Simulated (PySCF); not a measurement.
# trans-Zr(OMe2)2F4: geometry, NMR shifts and electronic excitations

What NMR shifts and electronic excitations should trans-Zr(OMe2)2F4 (`C[O](C)->[Zr]([F])([F])([F])([F])<-[O](C)C`) show?

Programs: PySCF 2.14.0, with density-fitted response routines of our own. Each step states its level of theory. These are calculated values for one molecule in the gas phase, unless marked as measured. Atoms count from 0, in the outputs and in this text.

## (1) The starting structure

23 atoms, charge 0, multiplicity 1; geometry from: GFN2-xTB. The atoms were then displaced at random by about 0.03 Å, so the start is not that level's minimum.

Bonds of the start (Å): Zr0–O1 2.12, Zr0–O10 2.14, Zr0–F19 1.77, Zr0–F20 2.01, Zr0–F21 1.91, Zr0–F22 1.77, O1–C2 1.46, O1–C3 1.51, C2–H4 1.08, C2–H5 1.10, C2–H6 1.12, C3–H7 1.12, C3–H8 1.16, C3–H9 0.98, O10–C11 1.42, O10–C12 1.43, C11–H13 1.14, C11–H14 1.08, C11–H15 1.10, C12–H16 1.19, C12–H17 1.05, C12–H18 1.05.

## (2) Optimising the geometry at PBE0-D3(BJ)/def2-SVP

What the job is given:

```
{"job": {"xc": "PBE0", "basis": "def2-SVP", "d3": "d3bj", "grid": 1, "maxiter": 40, "shake": 0.03, "kind": "geom"}, "charge": 0, "multiplicity": 1}
Zr    -0.144110    -0.287400     0.010590
O     -0.113410    -0.222070     2.134230
C     -1.497090     0.016650     2.535120
C      0.921920     0.731240     2.684880
H     -2.047180    -0.800620     2.091890
H     -1.806960     1.012150     2.185850
H     -1.470470    -0.018870     3.657970
H      0.575860     1.771200     2.439850
H      0.869940     0.612460     3.842640
H      1.785300     0.498750     2.274060
O     -0.212920    -0.092060    -2.117440
C      0.109770    -1.409010    -2.552780
C      0.637430     0.899690    -2.710610
H     -0.745200    -2.034940    -2.125200
H      1.061450    -1.774200    -2.199190
H      0.064670    -1.424820    -3.647290
H      1.764840     0.640490    -2.439680
H      0.575350     0.944850    -3.754240
H      0.462510     1.805540    -2.217830
F      1.610200    -0.182660    -0.195870
F     -2.122690    -0.265010    -0.342850
F     -0.233380     1.616160     0.196070
F     -0.188550    -2.047860     0.228070
```

The run is started by

```console
$ OMP_NUM_THREADS=2 python probes_run.py task.json out
```

The driver reads the jobs from task.json and runs them one after another.

Log:

```text
step   0  E = -755.48337520  max force = 0.142517
step   1  E = -755.56208583  max force = 0.039515
step   2  E = -755.57275485  max force = 0.010403
step   3  E = -755.57552032  max force = 0.005720
step   4  E = -755.57667100  max force = 0.006394
step   5  E = -755.57763653  max force = 0.003833
step   6  E = -755.57805012  max force = 0.002723
step   7  E = -755.57825130  max force = 0.001862
step   8  E = -755.57837152  max force = 0.002195
step   9  E = -755.57848892  max force = 0.002440
step  10  E = -755.57861106  max force = 0.003300
step  11  E = -755.57873333  max force = 0.002670
step  12  E = -755.57885429  max force = 0.002032
step  13  E = -755.57899307  max force = 0.002495
step  14  E = -755.57916039  max force = 0.003763
step  15  E = -755.57932697  max force = 0.004189
step  16  E = -755.57942205  max force = 0.001864
step  17  E = -755.57948897  max force = 0.002657
step  18  E = -755.57952748  max force = 0.001606
step  19  E = -755.57955337  max force = 0.001363
step  20  E = -755.57959349  max force = 0.001077
step  21  E = -755.57963980  max force = 0.001633
step  22  E = -755.57969668  max force = 0.002258
step  23  E = -755.57977542  max force = 0.002921
step  24  E = -755.57992361  max force = 0.003894
step  25  E = -755.57948670  max force = 0.011093
step  26  E = -755.58018140  max force = 0.006040
step  27  E = -755.58041488  max force = 0.006839
step  28  E = -755.58117886  max force = 0.004845
step  29  E = -755.57702888  max force = 0.017464
step  30  E = -755.58099621  max force = 0.008770
step  31  E = -755.58178942  max force = 0.008629
step  32  E = -755.58178107  max force = 0.007121
step  33  E = -755.58256756  max force = 0.002947
step  34  E = -755.58296329  max force = 0.002668
step  35  E = -755.58340281  max force = 0.002476
step  36  E = -755.58402090  max force = 0.005212
step  37  E = -755.58478836  max force = 0.006116
step  38  E = -755.58444545  max force = 0.008140
step  39  E = -755.58520225  max force = 0.004240
step  40  E = -755.58529929  max force = 0.004069
optimisation not converged
```

Wall time 20 min (2 threads of Intel Xeon Platinum 8259CL at 2.50GHz, shared host); peak memory 1.6 GiB.

Relaxation path: (not every step is listed) (the energy doesn't fall at every step)

```
step  energy from step 0 (eV)  largest force component (eV/Å)
   0                   0.0000                          7.3285
   1                  -2.1418                          2.0319
   2                  -2.4321                          0.5349
   3                  -2.5074                          0.2941
   4                  -2.5387                          0.3288
   5                  -2.5650                          0.1971
   6                  -2.5762                          0.1400
   7                  -2.5817                          0.0957
   8                  -2.5850                          0.1129
  10                  -2.5915                          0.1697
  12                  -2.5981                          0.1045
  14                  -2.6064                          0.1935
  16                  -2.6136                          0.0959
  18                  -2.6164                          0.0826
  20                  -2.6182                          0.0554
  22                  -2.6210                          0.1161
  24                  -2.6272                          0.2002
  26                  -2.6342                          0.3106
  28                  -2.6614                          0.2491
  30                  -2.6564                          0.4510
  32                  -2.6778                          0.3662
  34                  -2.7099                          0.1372
  35                  -2.7219                          0.1273
  36                  -2.7387                          0.2680
  37                  -2.7596                          0.3145
  38                  -2.7503                          0.4186
  39                  -2.7709                          0.2180
  40                  -2.7735                          0.2092
```

Distances of close pairs at the start and the end, largest changes first:

```
   bond  before (Å)  after (Å)  change (Å)
Zr0–C11       2.810      3.288      +0.478
 Zr0–C2       2.880      3.259      +0.379
 Zr0–C3       3.054      3.276      +0.223
Zr0–F19       1.770      1.950      +0.180
Zr0–F22       1.774      1.948      +0.173
 Zr0–O1       2.125      2.292      +0.167
Zr0–O10       2.138      2.300      +0.162
  C3–H9       0.984      1.095      +0.111
```

The next job starts from the end point, and lists it.

The optimisation stopped before it met its thresholds, so this geometry is not quite a stationary point, and what follows inherits that.

```
                         at the end point                value
  point group (found at 0.08 Å tolerance)                   C1
rotational constants (GHz, main isotopes)  1.339, 0.557, 0.504
                        dipole moment (D)                 0.60
```

## (3) NMR shieldings: PBE0/def2-TZVP+pcSseg-1

What the job is given:

```
{"job": {"kind": "nmr", "xc": "PBE0", "basis": {"default": "pcSseg-1", "Zr": "def2-TZVP"}}, "charge": 0, "multiplicity": 1}
Zr    -0.065807    -0.046252     0.003099
O     -0.449562    -0.210051     2.256336
C     -1.435827    -1.092024     2.769578
C      0.013202     0.763806     3.176778
H     -1.714006    -1.769966     1.954379
H     -2.306650    -0.509288     3.111367
H     -1.018646    -1.677860     3.604175
H     -0.809929     1.428625     3.482481
H      0.438360     0.258226     4.058472
H      0.787983     1.354564     2.676839
O      0.505671     0.202541    -2.211190
C     -0.170946    -0.475831    -3.254722
C      1.667308     0.865401    -2.689996
H     -1.046297    -0.963872    -2.814880
H      0.507823    -1.215329    -3.709625
H     -0.503080     0.248558    -4.015502
H      2.344919     0.139709    -3.168281
H      1.375227     1.638885    -3.418392
H      2.173736     1.311030    -1.828797
F      1.865935     0.208401     0.071638
F     -1.778201    -0.288986    -0.903416
F     -0.475107     1.787986     0.512049
F     -0.048826    -1.968611     0.315850
```

With the program's defaults for keys left out, this is: GIAO PBE0/pcSseg-1 Zr:def2-TZVP NMR shielding, scalar relativity only through core potentials, gas phase.

Log:

```text
coarse grid: 90152 points
cycle   1  E = -755.6198432725  dE = -4.784e+00  |g| = 1.362e+00  |ddm| = 5.541e+00
cycle   2  E = -755.6696430802  dE = -4.980e-02  |g| = 1.494e+00  |ddm| = 2.529e+00
cycle   3  E = -756.0426097117  dE = -3.730e-01  |g| = 2.859e-01  |ddm| = 1.293e+00
cycle   4  E = -756.0567381039  dE = -1.413e-02  |g| = 1.086e-01  |ddm| = 2.570e-01
cycle   5  E = -756.0586970437  dE = -1.959e-03  |g| = 3.446e-02  |ddm| = 7.315e-02
cycle   6  E = -756.0588857796  dE = -1.887e-04  |g| = 7.132e-03  |ddm| = 1.901e-02
cycle   7  E = -756.0588938157  dE = -8.036e-06  |g| = 1.948e-03  |ddm| = 5.333e-03
final grid: 192536 points
cycle   8  E = -756.0586122488  dE = -1.669e-08  |g| = 2.688e-03  |ddm| = 3.766e-03
cycle   9  E = -756.0586105691  dE =  1.680e-06  |g| = 4.170e-03  |ddm| = 4.090e-03
cycle  10  E = -756.0586136419  dE = -3.073e-06  |g| = 4.990e-04  |ddm| = 2.400e-03
cycle  11  E = -756.0586136914  dE = -4.952e-08  |g| = 3.820e-05  |ddm| = 2.968e-04
cycle  12  E = -756.0586136916  dE = -1.860e-10  |g| = 1.973e-05  |ddm| = 2.835e-05
converged SCF energy = -756.0586136916

GIAO shielding tensors (ppm)
atom      isotropic    diamagn.    paramagn.     s11        s22        s33       span
  0 Zr         nan         nan         nan        nan        nan        nan        nan
  1 O      300.404     408.099    -107.696    260.196    287.212    353.802     93.606
  2 C      121.450     244.483    -123.033     91.587     92.133    180.630     89.043
  3 C      121.032     243.780    -122.748     91.500     92.861    178.735     87.234
  4 H       26.452      30.491      -4.039     21.941     26.830     30.584      8.643
  5 H       28.065      28.579      -0.514     24.698     25.639     33.858      9.160
  6 H       27.958      27.895       0.063     24.677     25.210     33.986      9.309
  7 H       27.892      28.664      -0.772     24.577     25.473     33.626      9.049
  8 H       28.102      27.937       0.165     24.718     25.565     34.023      9.305
  9 H       26.903      30.769      -3.866     22.772     26.412     31.524      8.752
 10 O      294.324     405.971    -111.647    250.410    289.165    343.398     92.987
 11 C      119.782     244.414    -124.632     86.514     92.061    180.772     94.258
 12 C      119.472     244.115    -124.642     88.026     90.162    180.229     92.204
 13 H       26.003      30.292      -4.288     21.028     27.355     29.628      8.600
 14 H       28.133      28.682      -0.549     24.900     25.606     33.892      8.992
 15 H       27.978      28.122      -0.145     24.880     25.142     33.911      9.031
 16 H       28.052      28.573      -0.521     24.974     25.352     33.830      8.856
 17 H       28.057      28.289      -0.232     24.752     25.508     33.912      9.160
 18 H       26.325      30.560      -4.235     21.566     27.151     30.258      8.692
 19 F       74.363     479.896    -405.533   -122.299    -31.302    376.691    498.989
 20 F       64.283     479.678    -415.395   -158.621    -14.076    365.545    524.166
 21 F       69.076     480.402    -411.326   -119.217    -54.711    381.155    500.371
 22 F       61.561     480.015    -418.453   -151.397    -40.714    376.795    528.192
```

It took 82 s on 2 threads of Intel Xeon Platinum 8259CL at 2.50GHz, shared host; peak memory 2.2 GiB.

The references, computed at this level on geometries of the same kind, shield at (ppm): 1H TMS 31.27, 13C TMS 184.4, 19F CFCl3 177.2, 17O H2O 334.6. Their shielding less the atom's gives the shift. The references are single molecules in the gas phase, so shifts against H2O, NH3, PH3, H3PO4 or CFCl3 are not on the usual liquid scales and can be off by tens of ppm. Atoms listed in one row are averaged.

```
                        atoms                       environment  σ (ppm)  δ (ppm)
             C2, C3, C11, C12           carbon bonded to O, 3 H    120.4     64.0
H4, H5, H6, H7, H8 and 7 more  hydrogen on a carbon bonded to O    27.49     3.77
                      O1, O10          oxygen bonded to 2 C, Zr    297.4     37.2
           F19, F20, F21, F22             fluorine bonded to Zr     67.3    109.9
```

Atoms past Kr carry core potentials, so their printed shieldings have no meaning and are left out of the table.

The run also stored atomic charges by several schemes (e):

```
             atoms  Mulliken  ESP fit
               Zr0      1.69     1.46
           O1, O10     -0.66     0.00
  C2, C3, C11, C12     -0.05    -0.38
F19, F20, F21, F22     -0.49    -0.50
```

Mayer bond orders: Zr0–O1 0.24, Zr0–O10 0.24, Zr0–F19 0.84, Zr0–F20 0.85, Zr0–F21 0.88, Zr0–F22 0.87, O1–C2 0.84, O1–C3 0.84, O10–C11 0.84, O10–C12 0.84.

With diffuse functions Mulliken charges and Mayer bond orders lose their meaning; the other schemes are steadier.

The fields below are evaluated on a grid from the run's orbitals.

Frontier orbitals at PBE0/def2-TZVP+pcSseg-1, with the share of their density that lies nearest to each atom:

```
orbital  energy (eV)                             lies on
   HOMO        -8.87  O1 52 %; H5, H6, H7 about 7 % each
   LUMO        -0.14   Zr0 64 %; F19, F20 about 9 % each
```

ELF in a plane through or near 10 of the atoms.

Ten even steps from '0' (0.00) to '9' (1.00):
```
0000000000000000000000000000
0000000000000000000000000000
0000000000000000000000000000
0000000155100000026510000000
0000000599400000089940000000
0000012799503310099963530000
0000134599204420079968972000
0000155723002210003338972000
0000135375301562045746630000
0000001475827778185741000000
0000002477818548186752100000
0000146465304774034725420000
0000267232000110003294520000
0000146699101000049963200000
0000012699301000079971000000
0000000388100000059950000000
0000000021000000003400000000
0000000000000000000000000000
0000000000000000000000000000
0000000000000000000000000000
```
The map spans 12.9 Å across and 9.3 Å up, centred on the molecule. Atoms in the plane (x, y in Å): Zr0 (0.0, -0.1), O1 (2.3, 0.0), C2 (3.1, -1.2), C3 (3.0, 1.2), H4 (2.4, -2.0), H9 (2.3, 2.1), O10 (-2.3, 0.0), C11 (-3.1, -1.1), C12 (-3.1, 1.2), H18 (-2.4, 2.0).

log10 of the density (e/Å³) in the same plane.

Ten even steps from ' ' (-4.0) to '@' (1.7):
```
                                                        
                                                        
            ....::::..          ....::::....            
        ....::--------::::::....::--------::....        
      ..::::--==++++==--------::--==++++==----::..      
    ..::--==++******++==++++======++******++====::..    
    ..--==++**####**++++++++++====++**####**++==--::    
    ::--==**##@@##**++++++**++++==++**##%%##**++--::    
    ::--==++**####****++**####**++**######**++==--::    
    ..----==++**##%%##**##%%%%##**##%%##**++==----::    
    ::--====++**##%%##**########**##%%##****++==--::    
    ::--==++**####****++**####**++****####**++==--::    
    ::--==**##%%##**++==++****++==++**##@@##**==--::    
    ..--==++********++==++++++====++**####**++==--..    
    ..::--==++++**++==============++******++==--::..    
      ..::::--======----------::--====++==--::::..      
          ..::------::..::::......::------::....        
            ..........            ..........            
                                                        
                                                        
```
The map spans 12.9 Å across and 9.3 Å up, centred on the molecule. Atoms in the plane (x, y in Å): Zr0 (0.0, -0.1), O1 (2.3, 0.0), C2 (3.1, -1.2), C3 (3.0, 1.2), H4 (2.4, -2.0), H9 (2.3, 2.1), O10 (-2.3, 0.0), C11 (-3.1, -1.1), C12 (-3.1, 1.2), H18 (-2.4, 2.0).

On the surface of density 0.002 e/bohr³ the electrostatic potential runs from -1.75 V near F22 to 1.12 V near H8.

## (4) Ultraviolet spectrum: CAM-B3LYP/def2-SVPD

Settings changed since step 3:

```diff
@@ -1,2 +1,2 @@
-{"job": {"kind": "nmr", "xc": "PBE0", "basis": {"default": "pcSseg-1", "Zr": "def2-TZVP"}}, "charge": 0, "multiplicity": 1}
+{"job": {"kind": "uv", "xc": "CAM-B3LYP", "basis": "def2-SVPD", "ip": false, "nstates": 10}, "charge": 0, "multiplicity": 1}
 Zr    -0.065807    -0.046252     0.003099
```

Level: TDDFT CAM-B3LYP/def2-SVPD, vertical, gas phase, core orbitals frozen in the response.

Log:

```text
coarse grid: 90152 points
cycle   1  E = -755.7471073970  dE = -5.711e+00  |g| = 1.276e+00  |ddm| = 8.274e+00
cycle   2  E = -755.7543433146  dE = -7.236e-03  |g| = 1.462e+00  |ddm| = 3.879e+00
cycle   3  E = -756.0973578466  dE = -3.430e-01  |g| = 2.077e-01  |ddm| = 1.228e+00
cycle   4  E = -756.1059213058  dE = -8.563e-03  |g| = 6.111e-02  |ddm| = 4.205e-01
cycle   5  E = -756.1066574671  dE = -7.362e-04  |g| = 2.321e-02  |ddm| = 1.056e-01
cycle   6  E = -756.1067518759  dE = -9.441e-05  |g| = 5.416e-03  |ddm| = 2.376e-02
cycle   7  E = -756.1067589155  dE = -7.040e-06  |g| = 1.289e-03  |ddm| = 7.752e-03
final grid: 192536 points
cycle   8  E = -756.1064184025  dE = -7.108e-07  |g| = 1.384e-03  |ddm| = 1.128e-02
cycle   9  E = -756.1064182998  dE =  1.028e-07  |g| = 1.669e-03  |ddm| = 3.315e-03
cycle  10  E = -756.1064188105  dE = -5.108e-07  |g| = 2.307e-04  |ddm| = 1.546e-03
cycle  11  E = -756.1064188209  dE = -1.032e-08  |g| = 2.962e-05  |ddm| = 2.954e-04
cycle  12  E = -756.1064188214  dE = -5.375e-10  |g| = 1.932e-05  |ddm| = 9.694e-05
converged SCF energy = -756.1064188214

Static polarisability (au): isotropic 98.363, principal 87.255 98.070 109.763

Singlet excitations
state   eV       nm        f      main configurations
  1   7.9356    156.2   0.02294   H->L+1 0.62, H->L 0.29
  2   8.1453    152.2   0.00730   H-1->L+1 0.69, H-1->L 0.08
  3   8.2163    150.9   0.01607   H->L 0.32, H->L+2 0.26, H->L+1 0.11
  4   8.2721    149.9   0.05292   H-1->L 0.40, H-1->L+2 0.12, H-1->L+3 0.11
  5   8.2991    149.4   0.00111   H-2->L+1 0.59, H-2->L 0.14
  6   8.3412    148.6   0.01281   H->L+3 0.77
  7   8.4150    147.3   0.07066   H-1->L+3 0.64, H-1->L+2 0.09, H-2->L+3 0.08
  8   8.5063    145.8   0.01887   H-2->L+3 0.66, H-1->L+3 0.09
  9   8.5506    145.0   0.00254   H-3->L+1 0.38, H-3->L 0.13, H-4->L+1 0.08
 10   8.6129    144.0   0.00127   H-4->L+1 0.48, H-4->L+3 0.19, H-3->L+1 0.08

Triplet excitations (Tamm-Dancoff, eV): 7.7895 7.9241 7.9600 8.0106
```

Run time: 3.1 min. Hardware: 2 threads of Intel Xeon Platinum 8259CL at 2.50GHz, shared host; peak memory 3 GiB.

The orbitals next to the gap, with their largest atomic shares:

```
orbital      eV                         atoms
 HOMO−3  -11.69  F20 40 %, F19 18 %, F22 12 %
 HOMO−2  -11.45  F20 38 %, F22 30 %, F21 17 %
 HOMO−1  -10.51   O10 51 %, C11 10 %, C12 9 %
   HOMO  -10.41       O1 50 %, C2 9 %, C3 9 %
   LUMO    0.85      Zr0 41 %, C2 6 %, C3 5 %
 LUMO+1    0.94    Zr0 58 %, F20 6 %, F19 5 %
 LUMO+2    1.09     Zr0 38 %, C12 6 %, C3 5 %
```

With each of the 10 states as a Gaussian band of 0.4 eV half-width at 1/e, the curve within the window shown has maxima at 149 nm (ε 7,300) L/(mol cm). Beyond the last state computed it falls off for lack of states. The curve at chosen wavelengths:

| nm | ε (L/mol/cm) |
| --- | --- |
| 139 | 1231 |
| 140 | 1790 |
| 141 | 2478 |
| 142 | 3272 |
| 144 | 4995 |
| 145 | 5800 |
| 146 | 6479 |
| 147 | 6978 |
| 148 | 7261 |
| 149 | 7314 |
| 151 | 6790 |
| 152 | 6283 |
| 153 | 5675 |
| 154 | 5014 |
| 155 | 4340 |
| 156 | 3688 |
| 158 | 2532 |
| 159 | 2051 |
| 160 | 1638 |
| 161 | 1290 |
| 162 | 1003 |
| 163 | 769 |
| 165 | 434 |
| 166 | 319 |
| 167 | 231 |
| 168 | 165 |

Leading natural transition orbitals of singlet state 7: the hole lies on O10 53 %; F20 7 %; 4 H atoms about 6 % each; the particle on Zr0 55 %; F20, F21 about 6 % each.

Leading natural transition orbitals of singlet state 1: the hole lies on O1 58 %; H5, H6, H7 about 6 % each; the particle on Zr0 59 %; F19, F20 about 8 % each.

Further results of this job:

```
           property  computed
  dipole moment (D)      0.60
polarisability (Å³)     14.58
 HOMO–LUMO gap (eV)     11.26
      −ε(HOMO) (eV)     10.41
```

(Part 1 of 2 ends here.)
